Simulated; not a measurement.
# Y4Au: one candidate of a structure search, part 3 of 3

The task: take a trial cell of Y4Au to zero force and stress.

DFT PBE, scalar-relativistic, plane waves, PAW.

## (4) Full relaxation

The end of the coarse run is made exact in the group found at a tolerance of 0.06 Å and reduced to its primitive cell.

File input.yaml:

```yaml
crystal:
  lattice:
    - [5.5656729618, 0.0, 0.0]
    - [0.0, 5.5656729618, 0.0]
    - [0.0, 0.0, 5.5656729618]
  atoms:
    - { symbol: "Y", position: [0.5, 0.0, 0.0] }
    - { symbol: "Y", position: [0.0, 0.5, 0.0] }
    - { symbol: "Y", position: [0.0, 0.0, 0.5] }
    - { symbol: "Y", position: [0.5, 0.5, 0.5] }
    - { symbol: Au, position: [0.0, 0.0, 0.0] }
basis:
  ecutwfc: 420
kpoints:
  mp_grid: { grid: [8, 8, 8] }
hamiltonian:
  xc: pbe
scf:
  occupations: { method: gaussian, width: 0.1 }
output:
  forces: true
  stress: true
  eigenvalues: true
  write_density: true
  write_potential: true
  elf: true
  volumetric_format: npy
relax:
  adjacent_minimum: "off"
  f_tol: 0.01
  max_steps: 80
  cell: { stress_tol: 0.05 }
```

Run with:

```sh
$ dft run input.yaml --threads 1 --pin off --max-ram 2048MiB --backend cpu --events-out ev --progress --plain --runs-dir out
```

What it wrote:

```text
Warning: RAYON_NUM_THREADS=1 ignored (pool sized by the plan → 1); use --threads N
Engine: dft, aarch64-unknown-linux-gnu
Pseudopotentials: kind: paw
Pseudopotential: Y, paw, valence charge 11, recommended cutoff 420 eV (normal), Y.paw
Pseudopotential: Au, paw, valence charge 19, recommended cutoff 420 eV (normal), Au.paw
Functional definition: PBE
  parameter kappa = 0.804
  parameter beta = 0.06672455060314922
  exchange = pbe_x(kappa = kappa, mu = beta*pi^2/3)
  correlation = pbe_c(beta = beta)
Crystal: 5 atoms, lattice volume = 172.406 Å³
Basis set: ecut = 420 eV, 3407 PW (Γ), exchange–correlation on 80×80×80 points (8 copies of the dense FFT grid, shifted against one another)
Bands: 38, of which v1, the nominal top of the filled ones, is band 32 counted from 1 (31 counted from 0)
Symmetry: 48 space group operations
Space group: Pm-3m (ITA 221), of the structure as read, at distance tolerance 5.6e-5 Å
k-points: 35 of 512
Non-local potential: Y, projectors of the file, l = 0: 3, l = 1: 2, l = 2: 2, l = 3: 1
Non-local potential: Au, projectors of the file, l = 0: 3, l = 1: 2, l = 2: 2, l = 3: 1
PAW form: soft (Blöchl's): semilocal exchange-correlation on the pseudo side does not see the compensation charge
PAW one-centre angular grid: Y, 590 points (default); XC on 64 Gauss nodes
PAW one-centre angular grid: Au, 590 points (default); XC on 64 Gauss nodes
Initial density: superposition of atomic densities (neutral atoms: chi_scale 0, normalization atom), corrected by the library's trained network
Initial wavefunctions: pseudopotential atomic-orbital guess
Functional: x = pbe(κ = 0.804, μ = 0.2195149727645171), c = pbe(β = 0.06672455060314922)
SCF iter   1: F=—  HF=-28544.350073 eV  |F-HF|=—  |Δ(HF+E_count)|=         —  Δρ=3.76e-3  dr2=4.10e-2  ethr=1.77e-3  ⟨swp⟩=5.6  Hψ=4607  notcnv=0
preconditioner: auto → Kerker (q_TF=auto, 2.307 Å⁻¹)  [metal: Δε(μ)=0.018 eV  Ē_g=4.317 eV  σ=0.100 eV  W_gap=0.10  n_scr=32 (ndim 8)  ℏωp=13.6 eV  f_vac=0.000  D(μ)=8.92/eV (n_scr^D=80)]
SCF iter   2: F=—  HF=-28544.353565 eV  |F-HF|=—  |Δ(HF+E_count)|=   3.49e-3  Δρ=2.62e-3  dr2=2.58e-2  ethr=6.51e-5  ⟨swp⟩=1.9  Hψ=1784  notcnv=0  defer=1
SCF iter   3: F=—  HF=-28544.353446 eV  |F-HF|=—  |Δ(HF+E_count)|=   1.19e-4  Δρ=1.17e-3  dr2=5.88e-3  ethr=4.10e-5  ⟨swp⟩=2.0  Hψ=1512  notcnv=0  defer=1
SCF iter   4: F=—  HF=-28544.352618 eV  |F-HF|=—  |Δ(HF+E_count)|=   8.28e-4  Δρ=4.32e-4  dr2=7.80e-4  ethr=9.33e-6  ⟨swp⟩=1.9  Hψ=1443  notcnv=0  defer=1
SCF iter   5: F=—  HF=-28544.352582 eV  |F-HF|=—  |Δ(HF+E_count)|=   3.65e-5  Δρ=1.43e-4  dr2=9.94e-5  ethr=1.24e-6  ⟨swp⟩=2.0  Hψ=1511  notcnv=0  defer=1
SCF iter   6: F=—  HF=-28544.352570 eV  |F-HF|=—  |Δ(HF+E_count)|=   1.20e-5  Δρ=3.13e-5  dr2=3.93e-6  ethr=1.58e-7  ⟨swp⟩=2.0  Hψ=1502  notcnv=0  defer=1
SCF iter   7: F=—  HF=-28544.352570 eV  |F-HF|=—  |Δ(HF+E_count)|=   8.84e-9  Δρ=1.22e-5  dr2=4.34e-7  ethr=6.24e-9  ⟨swp⟩=1.9  Hψ=1547  notcnv=0  defer=1
SCF iter   8: F=—  HF=-28544.352570 eV  |F-HF|=—  |Δ(HF+E_count)|=   4.94e-8  Δρ=4.36e-6  dr2=1.58e-7  ethr=1.59e-10  ⟨swp⟩=10.7  Hψ=8106  notcnv=0
SCF iter   9: F=-28544.352570 eV  HF=-28544.352570 eV  |F-HF|=2.07e-9  |Δ(HF+E_count)|=   2.35e-8  Δρ=6.26e-7  dr2=2.88e-9  ethr=1.59e-10  ⟨swp⟩=7.9  Hψ=7048  notcnv=0
SCF 1 converged in 9 iterations: F = -28544.352570 eV  dr2 = 2.88e-9
relax step   1: F+E_penalty+E_count = -28544.35256952 eV  Δ(F+E_penalty+E_count) = +0.000e0 eV  max|allowed force component| = 7.026e-29 eV/Å  Δτ_max = 0.0000 Å  P = +0.042 GPa  Ω = 172.406 Å³  (9 SCF iters, dr2 threshold 1.00e-7 eV, accepted)
Initial density: handed on by an earlier stage of this run
Initial wavefunctions: pseudopotential atomic-orbital guess (no wavefunctions were taken with the density)
iter 1 solved again at ethr=8.11e-6 eV; its pass at ethr=3.10e-3 eV (dr2=5.11e-3 eV) is discarded
SCF iter   1: F=—  HF=-28544.352573 eV  |F-HF|=—  |Δ(HF+E_count)|=         —  Δρ=2.85e-6  dr2=5.63e-8  ethr=8.11e-6  ⟨swp⟩=3.3  Hψ=7537  notcnv=0
eigensolver tolerance schedule: the retry pair's looser diagonalisation over-reported the residual by 90807.11 of it (diagonalisation noise at an unbounded share of the residual, at the tolerance the schedule requests for it); recorded, not acted on — ethr = c·dr2/N_el stays at c = 1.0e-1
preconditioner: auto → Kerker (q_TF=auto, 2.307 Å⁻¹)  [metal: Δε(μ)=0.013 eV  Ē_g=4.253 eV  σ=0.100 eV  W_gap=0.07  n_scr=32 (ndim 8)  ℏωp=13.6 eV  f_vac=0.000  D(μ)=9.02/eV (n_scr^D=80)]
SCF iter   2: F=—  HF=-28544.352570 eV  |F-HF|=—  |Δ(HF+E_count)|=   3.24e-6  Δρ=1.32e-6  dr2=9.25e-9  ethr=8.93e-11  ⟨swp⟩=3.2  Hψ=3312  notcnv=0
SCF iter   3: F=—  HF=-28544.352570 eV  |F-HF|=—  |Δ(HF+E_count)|=  7.89e-10  Δρ=7.72e-7  dr2=2.58e-9  ethr=1.47e-11  ⟨swp⟩=1.7  Hψ=1385  notcnv=0
SCF iter   4: F=—  HF=-28544.352570 eV  |F-HF|=—  |Δ(HF+E_count)|=  2.18e-10  Δρ=1.32e-7  dr2=8.01e-11  ethr=4.09e-12  ⟨swp⟩=2.0  Hψ=1515  notcnv=0
SCF iter   5: F=—  HF=-28544.352570 eV  |F-HF|=—  |Δ(HF+E_count)|=  3.64e-12  Δρ=1.39e-7  dr2=1.05e-10  ethr=1.00e-12  ⟨swp⟩=7.1  Hψ=5813  notcnv=0
SCF iter   6: F=—  HF=-28544.352570 eV  |F-HF|=—  |Δ(HF+E_count)|=  3.64e-12  Δρ=9.90e-8  dr2=5.42e-11  ethr=1.00e-12  ⟨swp⟩=1.0  Hψ=1330  notcnv=0
SCF iter   7: F=-28544.352570 eV  HF=-28544.352570 eV  |F-HF|=1.46e-11  |Δ(HF+E_count)|=  3.64e-12  Δρ=6.13e-8  dr2=2.19e-11  ethr=1.00e-12  ⟨swp⟩=5.0  Hψ=4684  notcnv=0
SCF 2 converged in 7 iterations: F = -28544.352570 eV  dr2 = 2.19e-11
relax step   2: F+E_penalty+E_count = -28544.35256953 eV  Δ(F+E_penalty+E_count) = -1.743e-9 eV  max|allowed force component| = 5.680e-29 eV/Å  Δτ_max = 0.0000 Å  P = +0.042 GPa  Ω = 172.406 Å³  stress off target by 4.22e-2 GPa  SCF on the basis re-selected at this cell (its energy is not comparable with the rows above)  (7 SCF iters)
basis re-selected at this cell: Δ(F+E_penalty+E_count) = -1.743e-9 eV, ΔP = +0.000 GPa vs the last step (what re-selecting the basis moved, of the pressure what is left beyond the Pulay correction that the steps carried, after the strain that the cell walked since its last selection, with what the two solves' SCF thresholds leave and, on support functions, any second-order correction that the steps lacked; it is no measure of the basis error at this ecutwfc). This SCF's stress stands 4.22e-2 GPa from its target on what of the cell is left free (relax.cell.stress_tol is 5.00e-2 GPa) and its largest allowed force component is 5.68e-29 eV/Å (relax.f_tol is 1.00e-2 eV/Å): within both
SCF converged after 7 iterations
Free energy (F): -28544.352570 eV
Harris-Foulkes:  -28544.352570 eV  (|F-HF|=1.46e-11)
Internal energy: -28544.307466 eV  (E = F + TS)
E sigma→0 (E₀):  -28544.330018 eV
Entropy (-TS):   -0.045104 eV (-9.021 meV/atom)
Fermi energy:    9.081011 eV
--- Per-component energies (eV) ---
  E_band       = -975.367908
  E_kinetic    = 1818.162529
  E_local      = -6420.487798  (includes V_loc(G=0)·N_el)
  E_nonlocal   = 268.064017
  E_hartree    = 2499.736013
  E_xc         = -919.089960
  E_vxc        = -1068.382253  (∫ρ·V_xc dr)
  E_paw        = -21005.821170  (= ΣΔE_a)
  E_vpaw       = -572.197970  (= ΣTr[D̂ρ^β])
  E_aug_tail   = 0.001386  (compensation charges beyond the density's cutoff)
  E_ewald      = -4784.872481
  E_smearing   = -0.045104  (= −TS)
  E_closure    = -0.000000  (closes the sum)
  Σ components = -28544.352570   (vs F -28544.352570, Δ=0.00e0)
--- Forces (eV/Å), atoms counted from 1 ---
  atom   1  Y      0.00000000    -0.00000000    -0.00000000
  atom   2  Y      0.00000000    -0.00000000    -0.00000000
  atom   3  Y      0.00000000    -0.00000000    -0.00000000
  atom   4  Y      0.00000000    -0.00000000     0.00000000
  atom   5  Au    -0.00000000     0.00000000    -0.00000000
  max |Σ_I F_I| component: 1.31e-28 eV/Å
--- Stress (GPa, compression-positive) ---
        0.042184       0.000000      -0.000000
       -0.000000       0.042184       0.000000
        0.000000       0.000000       0.042184
  P = ⅓ Tr σ = 0.0422 GPa (0.422 kbar)
--- Band table (eV; the first three rows and the last of 35) ---
  k-point 0: bands = ["-97.8516", "-49.2575", "-49.2575", "-49.2575", "-34.5635", "-34.0812", "-34.0623", "-34.0623", "-14.5071", "-14.5071", "-14.5071", "-14.1238", "-14.1238", "-14.1238", "-14.0451", "-14.0451", "-14.0451", "-13.9766", "-13.9766", "-13.9766", "2.8315", "3.0212", "3.0212", "3.3383", "3.3383", "3.3383", "6.0666", "7.7946", "7.7946", "9.0609", "9.0609", "9.0609", "9.6109", "9.6109", "9.6109", "11.0434", "11.0434", "11.0434"]
  k-point 1: bands = ["-97.8516", "-49.2575", "-49.2575", "-49.2575", "-34.5635", "-34.0805", "-34.0627", "-34.0623", "-14.5062", "-14.5062", "-14.5057", "-14.1231", "-14.1215", "-14.1215", "-14.0461", "-14.0461", "-14.0454", "-13.9874", "-13.9793", "-13.9793", "2.8994", "3.0223", "3.1050", "3.3403", "3.3612", "3.3612", "6.1160", "7.7512", "7.8731", "9.0217", "9.0217", "9.0860", "9.5203", "9.5823", "9.5823", "10.9561", "11.0406", "11.0406"]
  k-point 2: bands = ["-97.8516", "-49.2576", "-49.2575", "-49.2575", "-34.5635", "-34.0785", "-34.0637", "-34.0623", "-14.5038", "-14.5038", "-14.5022", "-14.1194", "-14.1154", "-14.1154", "-14.0487", "-14.0487", "-14.0460", "-14.0153", "-13.9861", "-13.9861", "2.9687", "3.0248", "3.3452", "3.4179", "3.4179", "3.4489", "6.2067", "7.6108", "8.0890", "8.8916", "8.8916", "9.1544", "9.4192", "9.5690", "9.5690", "10.7475", "11.0227", "11.0227"]
  k-point 34: bands = ["-97.8516", "-49.2576", "-49.2576", "-49.2576", "-34.5633", "-34.0660", "-34.0660", "-34.0660", "-14.5146", "-14.5146", "-14.5146", "-14.2370", "-14.1057", "-14.1057", "-14.1057", "-14.0263", "-14.0263", "-13.9946", "-13.9946", "-13.9946", "3.6638", "3.6638", "3.6638", "3.8235", "3.8235", "5.4370", "6.7454", "6.7454", "6.7454", "7.3047", "9.2613", "9.2613", "9.2613", "9.6908", "9.6908", "9.6908", "10.2984", "10.2984"]
--- Relaxed structure (1 steps of the walk, 1 accepted, 1 SCFs on fresh bases) ---
  F+E_penalty+E_count = -28544.35256953 eV   max|allowed force component| = 5.680e-29 eV/Å   (the final SCF, on the basis selected at the relaxed cell)
  cell:  # Å, volume = 172.4063 Å³
    - [5.5656729618, 0.0, 0.0]
    - [0.0, 5.5656729618, 0.0]
    - [0.0, 0.0, 5.5656729618]
  atoms:
    - { symbol: Y, position: [0.49999999999999994, 0.0, 0.0] }
    - { symbol: Y, position: [0.0, 0.49999999999999994, 0.0] }
    - { symbol: Y, position: [0.0, 0.0, 0.49999999999999994] }
    - { symbol: Y, position: [0.49999999999999994, 0.49999999999999994, 0.49999999999999994] }
    - { symbol: Au, position: [0.0, 0.0, 0.0] }
```

Wall time 33 s (1 thread of Arm Neoverse V1, shared host); peak memory 0.5 GiB.

Relaxation path:

```
step  energy from step 1 (eV/cell)  largest force component (eV/Å)  pressure (GPa)  volume (Å³)
   1                        0.0000                          0.0000            0.04       172.41
   2                        0.0000                          0.0000            0.04       172.41
```

Step 1 is the start. Step 2 repeats the geometry before it on a plane-wave basis chosen anew for that cell, so its energy need not be comparable with the rows above.

|  | before | after | change |
| --- | --- | --- | --- |
| a (Å) | 5.566 | 5.566 | 0.0 % |
| b (Å) | 5.566 | 5.566 | 0.0 % |
| c (Å) | 5.566 | 5.566 | 0.0 % |
| volume (Å³/atom) | 34.48 | 34.48 | 0.0 % |
| shortest distance (Å) | 2.783 | 2.783 | 0.0 % |
| space group (0.01 Å) | Pm-3m | Pm-3m | same |

The run keeps the 48 symmetry operations of the start, so it could not have lowered the symmetry.

Density in a lattice plane of the grid's cell (edges 5.57 and 5.57 Å, at 0.000 of the third edge), which holds Y and Au.

Values in e/Å³, 12 rows by 12 columns:
```
 8.20  4.52  0.81  0.25  0.51  2.24  3.33  2.24  0.51  0.25  0.81  4.52
 1.40  0.81  0.31  0.16  0.17  0.48  0.82  0.48  0.17  0.16  0.31  0.81
 0.30  0.25  0.16  0.10  0.08  0.09  0.10  0.09  0.08  0.10  0.16  0.25
 0.86  0.51  0.17  0.08  0.07  0.06  0.06  0.06  0.07  0.08  0.17  0.51
 3.34  2.24  0.48  0.09  0.06  0.06  0.06  0.06  0.06  0.09  0.48  2.24
 3.13  3.33  0.82  0.10  0.06  0.06  0.06  0.06  0.06  0.10  0.82  3.33
 3.34  2.24  0.48  0.09  0.06  0.06  0.06  0.06  0.06  0.09  0.48  2.24
 0.86  0.51  0.17  0.08  0.07  0.06  0.06  0.06  0.07  0.08  0.17  0.51
 0.30  0.25  0.16  0.10  0.08  0.09  0.10  0.09  0.08  0.10  0.16  0.25
 1.40  0.81  0.31  0.16  0.17  0.48  0.82  0.48  0.17  0.16  0.31  0.81
 8.20  4.52  0.81  0.25  0.51  2.24  3.33  2.24  0.51  0.25  0.81  4.52
15.18  8.20  1.40  0.30  0.86  3.34  3.13  3.34  0.86  0.30  1.40  8.20
```
Columns run along the first of these edges and rows up along the second, over one cell in 12 and 12 even steps from the bottom left corner. Atoms in the plane (fractional): Y at (0.50, 0.00), Y at (0.00, 0.50), Au at (0.00, 0.00).

ELF in the same plane.

Ten even steps from '0' (0.09) to '9' (0.85):
```
876543104998689940134567
655433202799999720233455
444333200368986300233344
333344310012321001344333
112233321000000012333221
111001222211111222210011
775200023444444432000257
999730013566666531003799
789961013577777531016998
369972003577877530027996
789961013577777531016998
999730013566666531003799
775200023444444432000257
111001222211111222210011
112233321000000012333221
333344310012321001344333
444333200368986300233344
655433202799999720233455
876543104998689940134567
986543115996369951134568
```
Columns run along the first of these edges and rows up along the second, over one cell in 24 and 20 even steps from the bottom left corner. Atoms in the plane (fractional): Y at (0.50, 0.00), Y at (0.00, 0.50), Au at (0.00, 0.00).

Both are smooth fields of the valence electrons: close to the nuclei they are not physical.

Maxima of ELF outside the ion cores: 0.70 between the atoms, 2.8 Å from Y.

## (5) Outcome

This closing draws on all 3 parts. Changes of volume or cell count from the first structure of part 1.

| quantity | value |
| --- | --- |
| symmetry at the end (tolerance 0.05 Å) | space group Pm-3m (No. 221) |
| conventional cell | a = 5.566 Å, b = 5.566 Å, c = 5.566 Å, α = 90.00°, β = 90.00°, γ = 90.00° |
| volume | 34.48 Å³/atom |
| energy over the elements | -0.07 eV/atom |
| gap on the mesh | none (metal) |

The space group Pm-3m (No. 221) is kept, and the volume per atom grows by 33.6 % from the first guess. It lies below the elements, which doesn't yet make it stable: competing phases were not computed in this session. No finished test with a distortion of lower symmetry is shown, so the end may be a saddle point. Spin-orbit coupling is left out for Au.
